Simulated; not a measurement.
# RbSi3: one candidate of a structure search, part 2 of 3

Aim: relax a trial structure of RbSi3 and see where it ends, then test the end with a random kick.

DFT PBE, scalar-relativistic, plane waves, PAW. The steps go on from the part before.

## Step 6: Why it ended so

The program refused the input before any cycle. The line that matters: «`scf.occupations.method` is required: fixed only where the cell keeps a band gap throughout the run, explicit beside scf.occupations.values (under evaluate: without them) ...»

Look at the input: scf.occupations.method is missing; scf.occupations.width is missing. A block that this kind of run needs isn't there.

Remedy: set scf.occupations.method to gaussian and scf.occupations.width to 0.1.

## Step 7: Kick test: the unmoved cell on a coarse mesh

Input file input.yaml:

```yaml
crystal:
  lattice:
    - [3.7866176398, 0.0, 0.0]
    - [0.0, 6.5586141409, 0.0]
    - [0.0, 0.0, 7.8926065795]
  atoms:
    - { symbol: Rb, position: [0.5, 0.5, 0.0] }
    - { symbol: Rb, position: [0.0, 0.0, 0.0] }
    - { symbol: Si, position: [1.0, 0.3333333333, 0.341979073] }
    - { symbol: Si, position: [0.5, 0.8333333333, 0.341979073] }
    - { symbol: Si, position: [0.5, 0.5, 0.5] }
    - { symbol: Si, position: [0.0, 0.0, 0.5] }
    - { symbol: Si, position: [1.0, 0.3333333333, 0.658020927] }
    - { symbol: Si, position: [0.5, 0.8333333333, 0.658020927] }
basis:
  ecutwfc: 420
kpoints:
  mp_grid: { grid: [6, 4, 4] }
hamiltonian:
  xc: pbe
scf:
  occupations: { method: gaussian, width: 0.2 }
  lower_state_search: "off"
output:
  forces: true
  stress: true
  eigenvalues: true
```

Started as:

```sh
$ dft run input.yaml --threads 1 --pin off --max-ram 2048MiB --backend cpu --events-out ev --progress --plain --runs-dir out
```

The program printed, shortened:

```text
[...]
SCF converged after 7 iterations
Free energy (F): -10347.341879 eV
[...]
E sigma→0 (E₀):  -10347.321136 eV
Entropy (-TS):   -0.041486 eV (-5.186 meV/atom)
Fermi energy:    7.076266 eV
[...]
--- Forces (eV/Å), atoms counted from 1 ---
  atom   1  Rb     0.00000000    -0.00529252     0.00000000
  atom   2  Rb     0.00000000    -0.00529252     0.00000000
  atom   3  Si     0.00000000     0.07159757     0.00431279
[...]
  atom   6  Si    -0.00000000    -0.13789551    -0.00000000
  atom   7  Si    -0.00000000     0.07159757    -0.00431279
  atom   8  Si     0.00000000     0.07159757    -0.00431279
[...]
--- Stress (GPa, compression-positive) ---
        1.245611      -0.000000      -0.000000
       -0.000000      -0.953311       0.000000
       -0.000000       0.000000      -0.125508
  P = ⅓ Tr σ = 0.0556 GPa (0.556 kbar)
--- Band table (eV; the first three rows and the last of 36) ---
[... band rows left out ...]
[...]
```

Wall time 15 s (1 thread of Arm Neoverse V2, shared host); peak memory 0.43 GiB.

The cell holds 8 atoms, 2 times the relaxed one.

## Step 8: Random kick, then relaxation

Atoms are moved at random (σ = 0.1 Å a coordinate) and the cell is strained at random (σ = 1.5 % a component).

Input file input.yaml:

```yaml
crystal:
  lattice:
    - [3.7265061416, 0.0314811048, -0.0134872556]
    - [0.054526873, 6.6000988997, 0.0299426057]
    - [-0.0281120548, 0.0360327962, 7.8737776629]
  atoms:
    - { symbol: Rb, position: [0.4846918249, 0.5082292797, -0.007174993] }
    - { symbol: Rb, position: [-0.0272133255, 0.020641804, 0.0027718226] }
    - { symbol: Si, position: [1.0075958358, 0.2983681122, 0.3264279228] }
    - { symbol: Si, position: [0.4888266788, 0.861010943, 0.3321367485] }
    - { symbol: Si, position: [0.4904681684, 0.5055208232, 0.5124239972] }
    - { symbol: Si, position: [-0.0018436986, 0.0166560311, 0.5096253157] }
    - { symbol: Si, position: [1.0598932569, 0.3153328216, 0.6674609913] }
    - { symbol: Si, position: [0.4975812594, 0.8075735184, 0.6563281949] }
basis:
  ecutwfc: 420
kpoints:
  mp_grid: { grid: [6, 4, 4] }
hamiltonian:
  xc: pbe
scf:
  occupations: { method: gaussian, width: 0.2 }
  lower_state_search: "off"
output:
  forces: true
  stress: true
  eigenvalues: true
relax:
  adjacent_minimum: "off"
  f_tol: 0.025
  max_steps: 60
  cell: { stress_tol: 0.25 }
```

Started as:

```sh
$ dft run input.yaml --threads 1 --pin off --max-ram 2048MiB --backend cpu --events-out ev --progress --plain --runs-dir out
```

The program printed:

```text
Warning: RAYON_NUM_THREADS=1 ignored (pool sized by the plan → 1); use --threads N
[... 9 set-up lines as earlier in the session ...]
Crystal: 8 atoms, lattice volume = 193.638 Å³
Basis set: ecut = 420 eV, 3783 PW (Γ), exchange–correlation on 50×90×108 points (8 copies of the dense FFT grid, shifted against one another)
Bands: 29, of which v1, the nominal top of the filled ones, is band 21 counted from 1 (20 counted from 0)
Symmetry: 1 space group operations
Space group: P1 (ITA 1), of the structure as read, at distance tolerance 5.8e-5 Å
k-points: 52 of 96 (time reversal used)
[... 8 set-up lines as earlier in the session ...]
SCF iter   1: F=—  HF=-10346.630844 eV  |F-HF|=—  |Δ(HF+E_count)|=         —  Δρ=2.97e-3  dr2=8.58e-2  ethr=1.77e-3  ⟨swp⟩=7.8  Hψ=8201  notcnv=0
preconditioner: auto → Kerker (q_TF=auto, 2.115 Å⁻¹)  [metal: Δε(μ)=0.033 eV  Ē_g=9.123 eV  σ=0.200 eV  W_gap=0.09  n_scr=36 (ndim 8)  ℏωp=16.4 eV  f_vac=0.000  D(μ)=3.05/eV (n_scr^D=12)]
SCF iter   2: F=—  HF=-10346.621374 eV  |F-HF|=—  |Δ(HF+E_count)|=   9.47e-3  Δρ=1.70e-3  dr2=3.09e-2  ethr=2.04e-4  ⟨swp⟩=1.0  Hψ=1924  notcnv=0
SCF iter   3: F=—  HF=-10346.616901 eV  |F-HF|=—  |Δ(HF+E_count)|=   4.47e-3  Δρ=3.41e-4  dr2=1.07e-3  ethr=7.36e-5  ⟨swp⟩=2.0  Hψ=1764  notcnv=0
SCF iter   4: F=—  HF=-10346.616779 eV  |F-HF|=—  |Δ(HF+E_count)|=   1.22e-4  Δρ=1.38e-4  dr2=1.59e-4  ethr=2.55e-6  ⟨swp⟩=2.4  Hψ=1955  notcnv=0
SCF iter   5: F=—  HF=-10346.616749 eV  |F-HF|=—  |Δ(HF+E_count)|=   2.99e-5  Δρ=4.66e-5  dr2=1.05e-5  ethr=3.78e-7  ⟨swp⟩=2.2  Hψ=1891  notcnv=0
SCF iter   6: F=—  HF=-10346.616767 eV  |F-HF|=—  |Δ(HF+E_count)|=   1.81e-5  Δρ=1.58e-5  dr2=9.19e-7  ethr=2.49e-8  ⟨swp⟩=3.0  Hψ=2603  notcnv=0
SCF iter   7: F=-10346.616768 eV  HF=-10346.616768 eV  |F-HF|=3.48e-9  |Δ(HF+E_count)|=   2.26e-7  Δρ=4.47e-6  dr2=8.17e-8  ethr=2.38e-10  ⟨swp⟩=10.9  Hψ=8549  notcnv=0
SCF 1 converged in 7 iterations: F = -10346.616768 eV  dr2 = 8.17e-8
relax step   1: F+E_penalty+E_count = -10346.61676770 eV  Δ(F+E_penalty+E_count) = +0.000e0 eV  max|allowed force component| = 1.620e0 eV/Å  Δτ_max = 0.0000 Å  P = +0.801 GPa  Ω = 193.638 Å³  (7 SCF iters, dr2 threshold 1.00e-7 eV, accepted)
Crystal: 8 atoms, lattice volume = 196.121 Å³
Basis set: ecut = 420 eV, 3841 PW (Γ), exchange–correlation on 50×90×108 points (8 copies of the dense FFT grid, shifted against one another)
[... 2 set-up lines as earlier in the session ...]
iter 1 solved again at ethr=3.61e-4 eV; its pass at ethr=3.10e-3 eV (dr2=1.52e-1 eV) is discarded
SCF iter   1: F=—  HF=-10347.272589 eV  |F-HF|=—  |Δ(HF+E_count)|=         —  Δρ=6.25e-3  dr2=1.62e-1  ethr=3.61e-4  ⟨swp⟩=1.0  Hψ=9053  notcnv=0
preconditioner: auto → Kerker (q_TF=auto, 2.110 Å⁻¹)  [metal: Δε(μ)=0.042 eV  Ē_g=9.237 eV  σ=0.200 eV  W_gap=0.12  n_scr=38 (ndim 8)  ℏωp=16.3 eV  f_vac=0.000  D(μ)=2.08/eV (n_scr^D=8)]
SCF iter   2: F=—  HF=-10347.245229 eV  |F-HF|=—  |Δ(HF+E_count)|=   2.74e-2  Δρ=3.57e-3  dr2=5.69e-2  ethr=3.61e-4  ⟨swp⟩=1.0  Hψ=1508  notcnv=0
SCF iter   3: F=—  HF=-10347.231983 eV  |F-HF|=—  |Δ(HF+E_count)|=   1.32e-2  Δρ=5.70e-4  dr2=3.08e-3  ethr=1.35e-4  ⟨swp⟩=2.5  Hψ=2118  notcnv=0
SCF iter   4: F=—  HF=-10347.231441 eV  |F-HF|=—  |Δ(HF+E_count)|=   5.42e-4  Δρ=2.17e-4  dr2=4.47e-4  ethr=7.34e-6  ⟨swp⟩=2.5  Hψ=2323  notcnv=0
SCF iter   5: F=—  HF=-10347.231362 eV  |F-HF|=—  |Δ(HF+E_count)|=   7.93e-5  Δρ=7.65e-5  dr2=2.30e-5  ethr=1.07e-6  ⟨swp⟩=2.1  Hψ=2425  notcnv=0
SCF iter   6: F=—  HF=-10347.231370 eV  |F-HF|=—  |Δ(HF+E_count)|=   8.10e-6  Δρ=1.83e-5  dr2=1.46e-6  ethr=5.48e-8  ⟨swp⟩=2.0  Hψ=2502  notcnv=0
SCF iter   7: F=-10347.231371 eV  HF=-10347.231371 eV  |F-HF|=2.27e-8  |Δ(HF+E_count)|=   7.27e-7  Δρ=5.78e-6  dr2=1.83e-7  ethr=1.90e-9  ⟨swp⟩=9.0  Hψ=7694  notcnv=0
SCF 2 converged in 7 iterations: F = -10347.231371 eV  dr2 = 1.83e-7
relax step   2: F+E_penalty+E_count = -10347.23137062 eV  Δ(F+E_penalty+E_count) = -6.146e-1 eV  max|allowed force component| = 9.957e-1 eV/Å  Δτ_max = 0.1831 Å  P = +0.751 GPa  Ω = 196.121 Å³  energy of the carried Pulay correction = -2.011e-4 eV  (7 SCF iters, dr2 threshold 8.00e-7 eV, accepted)
Crystal: 8 atoms, lattice volume = 198.763 Å³
Basis set: ecut = 420 eV, 3893 PW (Γ), exchange–correlation on 50×90×108 points (8 copies of the dense FFT grid, shifted against one another)
iter 1 solved again at ethr=7.72e-5 eV; its pass at ethr=3.10e-3 eV (dr2=3.24e-2 eV) is discarded
SCF iter   1: F=—  HF=-10347.365101 eV  |F-HF|=—  |Δ(HF+E_count)|=         —  Δρ=3.53e-3  dr2=3.27e-2  ethr=7.72e-5  ⟨swp⟩=1.1  Hψ=9900  notcnv=0
preconditioner: auto → Kerker (q_TF=auto, 2.106 Å⁻¹)  [metal: Δε(μ)=0.097 eV  Ē_g=9.194 eV  σ=0.200 eV  W_gap=0.26  n_scr=34 (ndim 8)  ℏωp=16.2 eV  f_vac=0.000  D(μ)=1.60/eV (n_scr^D=4)]
SCF iter   2: F=—  HF=-10347.361544 eV  |F-HF|=—  |Δ(HF+E_count)|=   3.56e-3  Δρ=2.09e-3  dr2=1.07e-2  ethr=7.72e-5  ⟨swp⟩=1.0  Hψ=1508  notcnv=0
SCF iter   3: F=—  HF=-10347.360417 eV  |F-HF|=—  |Δ(HF+E_count)|=   1.13e-3  Δρ=2.98e-4  dr2=3.03e-4  ethr=2.56e-5  ⟨swp⟩=2.5  Hψ=2258  notcnv=0
SCF iter   4: F=—  HF=-10347.360443 eV  |F-HF|=—  |Δ(HF+E_count)|=   2.61e-5  Δρ=8.80e-5  dr2=4.74e-5  ethr=7.22e-7  ⟨swp⟩=2.4  Hψ=2432  notcnv=0
SCF iter   5: F=—  HF=-10347.360448 eV  |F-HF|=—  |Δ(HF+E_count)|=   4.17e-6  Δρ=2.46e-5  dr2=6.24e-6  ethr=1.13e-7  ⟨swp⟩=2.8  Hψ=2414  notcnv=0
SCF iter   6: F=-10347.360447 eV  HF=-10347.360447 eV  |F-HF|=2.46e-7  |Δ(HF+E_count)|=   5.99e-7  Δρ=8.19e-6  dr2=4.91e-7  ethr=1.90e-9  ⟨swp⟩=6.5  Hψ=8071  notcnv=0
SCF 3 converged in 6 iterations: F = -10347.360447 eV  dr2 = 4.91e-7
relax step   3: F+E_penalty+E_count = -10347.36044670 eV  Δ(F+E_penalty+E_count) = -1.291e-1 eV  max|allowed force component| = 4.651e-1 eV/Å  Δτ_max = 0.0930 Å  P = -0.320 GPa  Ω = 198.763 Å³  energy of the carried Pulay correction = -4.122e-4 eV  (6 SCF iters, dr2 threshold 8.00e-7 eV, accepted)
[... 11 lines left out ...]
relax step   4: F+E_penalty+E_count = -10347.40568632 eV  Δ(F+E_penalty+E_count) = -4.524e-2 eV  max|allowed force component| = 1.246e-1 eV/Å  Δτ_max = 0.0853 Å  P = -0.097 GPa  Ω = 196.169 Å³  energy of the carried Pulay correction = -2.049e-4 eV  (6 SCF iters, dr2 threshold 8.00e-7 eV, accepted)
[... 11 lines left out ...]
relax step   5: F+E_penalty+E_count = -10347.40575316 eV  Δ(F+E_penalty+E_count) = -6.684e-5 eV  max|allowed force component| = 1.366e-1 eV/Å  Δτ_max = 0.0988 Å  P = +0.091 GPa  Ω = 196.327 Å³  energy of the carried Pulay correction = -2.176e-4 eV  (6 SCF iters, dr2 threshold 8.00e-7 eV, accepted)
[... 11 lines left out ...]
relax step   6: F+E_penalty+E_count = -10347.41487748 eV  Δ(F+E_penalty+E_count) = -9.124e-3 eV  max|allowed force component| = 1.185e-1 eV/Å  Δτ_max = 0.1025 Å  P = +0.175 GPa  Ω = 196.328 Å³  energy of the carried Pulay correction = -2.177e-4 eV  (6 SCF iters, dr2 threshold 8.00e-7 eV, accepted)
[... 9 lines left out ...]
relax step   7: F+E_penalty+E_count = -10347.42005944 eV  Δ(F+E_penalty+E_count) = -5.182e-3 eV  max|allowed force component| = 1.792e-2 eV/Å  Δτ_max = 0.0188 Å  P = +0.007 GPa  Ω = 197.200 Å³  energy of the carried Pulay correction = -2.877e-4 eV  (5 SCF iters, dr2 threshold 8.00e-7 eV, accepted)
Basis set: ecut = 420 eV, 3847 PW (Γ), exchange–correlation on 54×90×108 points (8 copies of the dense FFT grid, shifted against one another)
[... 1 set-up line as earlier in the session ...]
iter 1 solved again at ethr=3.03e-7 eV; its pass at ethr=3.10e-3 eV (dr2=1.27e-4 eV) is discarded
SCF iter   1: F=—  HF=-10347.421298 eV  |F-HF|=—  |Δ(HF+E_count)|=         —  Δρ=4.91e-5  dr2=6.99e-7  ethr=3.03e-7  ⟨swp⟩=3.3  Hψ=12708  notcnv=0
preconditioner: auto → Kerker (q_TF=auto, 2.108 Å⁻¹)  [metal: Δε(μ)=0.164 eV  Ē_g=9.209 eV  σ=0.200 eV  W_gap=0.40  n_scr=34 (ndim 8)  ℏωp=16.3 eV  f_vac=0.000  D(μ)=1.47/eV (n_scr^D=4)]
SCF iter   2: F=—  HF=-10347.421406 eV  |F-HF|=—  |Δ(HF+E_count)|=   1.09e-4  Δρ=2.61e-5  dr2=2.81e-7  ethr=1.66e-9  ⟨swp⟩=2.2  Hψ=2639  notcnv=0
SCF iter   3: F=—  HF=-10347.421409 eV  |F-HF|=—  |Δ(HF+E_count)|=   2.53e-6  Δρ=2.11e-6  dr2=4.11e-8  ethr=6.68e-10  ⟨swp⟩=2.0  Hψ=2267  notcnv=0
SCF iter   4: F=—  HF=-10347.421409 eV  |F-HF|=—  |Δ(HF+E_count)|=   4.79e-9  Δρ=1.44e-6  dr2=1.40e-8  ethr=9.78e-11  ⟨swp⟩=1.4  Hψ=1527  notcnv=0
SCF iter   5: F=-10347.421409 eV  HF=-10347.421409 eV  |F-HF|=2.91e-11  |Δ(HF+E_count)|=   2.11e-9  Δρ=4.67e-7  dr2=2.42e-10  ethr=4.76e-12  ⟨swp⟩=5.3  Hψ=7554  notcnv=0
SCF 8 converged in 5 iterations: F = -10347.421409 eV  dr2 = 2.42e-10
relax step   8: F+E_penalty+E_count = -10347.42140899 eV  Δ(F+E_penalty+E_count) = -1.350e-3 eV  max|allowed force component| = 1.785e-2 eV/Å  Δτ_max = 0.0000 Å  P = +0.015 GPa  Ω = 197.200 Å³  stress off target by 1.49e-1 GPa  SCF on the basis re-selected at this cell (its energy is not comparable with the rows above)  (5 SCF iters)
basis re-selected at this cell: Δ(F+E_penalty+E_count) = -1.350e-3 eV, ΔP = +0.008 GPa vs the last step (what re-selecting the basis moved, of the pressure what is left beyond the Pulay correction that the steps carried, after the strain that the cell walked since its last selection, with what the two solves' SCF thresholds leave and, on support functions, any second-order correction that the steps lacked; it is no measure of the basis error at this ecutwfc). The dense FFT grid was sized anew with the basis: this SCF ran on 27×45×54 points, the steps before it on 25×45×54, so part of this shift can come from that change (see relax.cell in the input reference). This SCF's stress stands 1.49e-1 GPa from its target on what of the cell is left free (relax.cell.stress_tol is 2.50e-1 GPa) and its largest allowed force component is 1.78e-2 eV/Å (relax.f_tol is 2.50e-2 eV/Å): within both
SCF converged after 5 iterations
Free energy (F): -10347.421409 eV
Harris-Foulkes:  -10347.421409 eV  (|F-HF|=2.91e-11)
Internal energy: -10347.392008 eV  (E = F + TS)
E sigma→0 (E₀):  -10347.406709 eV
Entropy (-TS):   -0.029401 eV (-3.675 meV/atom)
Fermi energy:    6.998317 eV
--- Per-component energies (eV) ---
  E_band       = -107.053637
  E_kinetic    = 622.627187
  E_local      = -1185.321215  (includes V_loc(G=0)·N_el)
  E_nonlocal   = 500.982269
  E_hartree    = 297.146752
  E_xc         = -591.729143
  E_vxc        = -553.392683  (∫ρ·V_xc dr)
  E_paw        = -8310.034052  (= ΣΔE_a)
  E_vpaw       = -86.242707  (= ΣTr[D̂ρ^β])
  E_aug_tail   = 0.000040  (compensation charges beyond the density's cutoff)
  E_ewald      = -1681.063847
  E_smearing   = -0.029401  (= −TS)
  E_closure    = -0.000000  (closes the sum)
  Σ components = -10347.421409   (vs F -10347.421409, Δ=0.00e0)
--- Forces (eV/Å), atoms counted from 1 ---
  atom   1  Rb    -0.00089358     0.00175879    -0.00098662
  atom   2  Rb     0.00164671     0.00086363     0.00083334
  atom   3  Si    -0.00293243    -0.00011330    -0.00311716
  atom   4  Si    -0.00136862     0.00803958     0.00365924
  atom   5  Si     0.00146058    -0.01118879     0.00711109
  atom   6  Si    -0.00082910    -0.01784623    -0.00169320
  atom   7  Si     0.00281334     0.00804996    -0.00696040
  atom   8  Si     0.00010326     0.01043658     0.00115422
  max |Σ_I F_I| component: 5.05e-7 eV/Å
--- Stress (GPa, compression-positive) ---
        0.032459      -0.008106       0.100923
       -0.008106      -0.050210       0.008770
        0.100923       0.008770       0.062250
  P = ⅓ Tr σ = 0.0148 GPa (0.148 kbar)
--- Band table (eV; the first three rows and the last of 52) ---
  k-point 0: bands = ["-21.5349", "-21.4163", "-6.2533", "-5.7454", "-5.6502", "-5.6011", "-5.4447", "-5.3211", "-5.2556", "-3.2061", "-1.2754", "-0.7671", "1.1075", "2.6985", "3.0889", "3.5384", "4.6185", "4.8291", "5.5496", "5.6607", "6.4742", "7.3136", "7.7412", "8.1226", "8.2736", "8.7112", "9.0065", "9.0542", "9.2558"]
  k-point 1: bands = ["-21.5349", "-21.4163", "-6.2518", "-5.9778", "-5.6010", "-5.4526", "-5.3619", "-5.3208", "-5.2555", "-3.1921", "-1.2715", "-0.9846", "1.1038", "3.0853", "3.1424", "3.4756", "4.7121", "4.8186", "5.5467", "5.6135", "6.4852", "6.5400", "7.4023", "7.7825", "8.7241", "8.8357", "9.0115", "9.3267", "9.5537"]
  k-point 2: bands = ["-21.5349", "-21.4163", "-6.2503", "-6.0796", "-5.6010", "-5.4604", "-5.3213", "-5.2557", "-5.1996", "-3.1785", "-1.2661", "-1.1833", "1.0926", "3.0813", "3.4613", "3.7039", "4.7256", "4.7960", "5.5444", "5.5977", "5.7486", "6.5219", "7.4349", "7.5271", "8.7575", "8.9656", "9.0032", "9.5694", "9.6259"]
  k-point 51: bands = ["-21.4451", "-21.4448", "-6.2131", "-6.2126", "-5.5069", "-5.5067", "-5.4274", "-5.4268", "-3.5311", "-3.5299", "-1.4853", "-1.4833", "0.8618", "0.8652", "3.2088", "3.2112", "3.9418", "3.9466", "4.4222", "4.4270", "6.7580", "6.7627", "7.7228", "7.7260", "8.2882", "8.2931", "9.1302", "9.1345", "9.9043"]
--- Relaxed structure (7 steps of the walk, 7 accepted, 1 SCFs on fresh bases) ---
  F+E_penalty+E_count = -10347.42140899 eV   max|allowed force component| = 1.785e-2 eV/Å   (the final SCF, on the basis selected at the relaxed cell)
  cell:  # Å, volume = 197.2003 Å³
    - [3.9753059214110364, -0.0009339226694743257, 0.02928994020514277]
    - [0.0032182295480984637, 6.336712587706942, 0.00040252643277752936]
    - [0.06023186733792099, -0.0009532897644891625, 7.828842938186464]
  atoms:
    - { symbol: Rb, position: [0.5004771771890029, 0.48610443279440685, 0.0001639934437153059] }
    - { symbol: Rb, position: [-0.0006802363958555633, -0.013863678013050341, -0.0001132753404029491] }
    - { symbol: Si, position: [0.9796624777690476, 0.3422745467218172, 0.3425804217851765] }
    - { symbol: Si, position: [0.477913101905932, 0.841924552190615, 0.3423818799322614] }
    - { symbol: Si, position: [0.5001504598039649, 0.4965437660319865, 0.4997080905504224] }
    - { symbol: Si, position: [-0.0002778063584623581, -0.003237209575009926, 0.5001353090929527] }
    - { symbol: Si, position: [1.0217491023837604, 0.3418701371256135, 0.6577247244214708] }
    - { symbol: Si, position: [0.5210057238026093, 0.8417167859236214, 0.6574188561144035] }
```

Run time: 3.6 min. Hardware: 1 thread of Arm Neoverse V2, shared host; peak memory 0.51 GiB.

Step by step:

| step | energy from step 1 (eV/cell) | largest force component (eV/Å) | pressure (GPa) | volume (Å³) |
| --- | --- | --- | --- | --- |
| 1 | 0.0000 | 1.6199 | 0.80 | 193.64 |
| 2 | -0.6146 | 0.9957 | 0.75 | 196.12 |
| 3 | -0.7437 | 0.4651 | -0.32 | 198.76 |
| 4 | -0.7889 | 0.1246 | -0.10 | 196.17 |
| 5 | -0.7890 | 0.1366 | 0.09 | 196.33 |
| 6 | -0.7981 | 0.1185 | 0.17 | 196.33 |
| 7 | -0.8033 | 0.0179 | 0.01 | 197.20 |
| 8 | -0.8046 | 0.0178 | 0.01 | 197.20 |

Step 1 is the start. Step 8 repeats the geometry before it on a plane-wave basis chosen anew for that cell, so its energy need not be comparable with the rows above.

|  | before | after | change |
| --- | --- | --- | --- |
| a (Å) | 3.727 | 3.975 | +6.7 % |
| b (Å) | 6.600 | 6.337 | -4.0 % |
| c (Å) | 7.874 | 7.829 | -0.6 % |
| α (°) | 89.48 | 90.00 | +0.6 % |
| β (°) | 90.41 | 89.14 | -1.4 % |
| γ (°) | 89.04 | 89.98 | +1.1 % |
| volume (Å³/atom) | 24.20 | 24.65 | +1.8 % |
| shortest distance (Å) | 2.303 | 2.456 | +6.6 % |
| space group (0.01 Å) | P1 | P2_1 | changed |

Against the unmoved cell on the same mesh the energy changed by -10.7 meV/atom and the volume by +0.6 %. At a tolerance of 0.1 Å, which suits this loose relaxation, its space group is C2. The end is relaxed again on a finer mesh, to see whether the gain is real. In a metal a coarse mesh leaves noise of tens of meV/atom between unlike cells.

## Step 9: The kicked end on a coarse mesh

The end of the kicked run is made exact in the group found at a tolerance of 0.05 Å and reduced to its primitive cell.

Input file input.yaml:

```yaml
crystal:
  lattice:
    - [1.9877069667, -3.1683567089, 0.0]
    - [1.9877069667, 3.1683567089, 0.0]
    - [-0.1179115782, 0.0, 7.8281867247]
  atoms:
    - { symbol: Rb, position: [0.9860188478, 0.0139811522, 0.0] }
    - { symbol: Si, position: [0.3631087004, 0.6791126607, 0.3424557918] }
    - { symbol: Si, position: [0.9965517486, 0.0034482514, 0.5] }
    - { symbol: Si, position: [0.3208873393, 0.6368912996, 0.6575442082] }
basis:
  ecutwfc: 420
kpoints:
  mp_grid: { grid: [6, 6, 2] }
hamiltonian:
  xc: pbe
scf:
  occupations: { method: gaussian, width: 0.1 }
  lower_state_search: "off"
output:
  forces: true
  stress: true
  eigenvalues: true
```

Started as:

```sh
$ dft run input.yaml --threads 1 --pin off --max-ram 2048MiB --backend cpu --events-out ev --progress --plain --runs-dir out
```

The program printed, shortened:

```text
Warning: RAYON_NUM_THREADS=1 ignored (pool sized by the plan → 1); use --threads N
[...]
[... 4 set-up lines as earlier in the session ...]
[...]
Crystal: 4 atoms, lattice volume = 98.600 Å³
[...]
  atom   4  Si     0.04081940     0.05537990     0.01775649
[...]
--- Stress (GPa, compression-positive) ---
       -0.683486       0.000000       0.079132
        0.000000       0.582458      -0.000000
        0.079132      -0.000000      -0.088900
  P = ⅓ Tr σ = -0.0633 GPa (-0.633 kbar)
--- Band table (eV; the first three rows and the last of 26) ---
  k-point 0: bands = ["-21.5400", "-5.7480", "-5.6515", "-5.3280", "-5.2598", "-0.7632", "2.6982", "4.8165", "5.5599", "6.4681", "7.7386", "8.1219", "8.7194", "9.0045", "9.5164"]
[...]
```

Run time: 2.8 s. Hardware: 1 thread of Arm Neoverse V2, shared host; peak memory 0.3 GiB.

The probe gives pressure -0.1 GPa, largest force 0.11 eV/Å, gap on this mesh none (metal). The relaxation goes to the converged mesh at once.

[end of part 2 of 3]
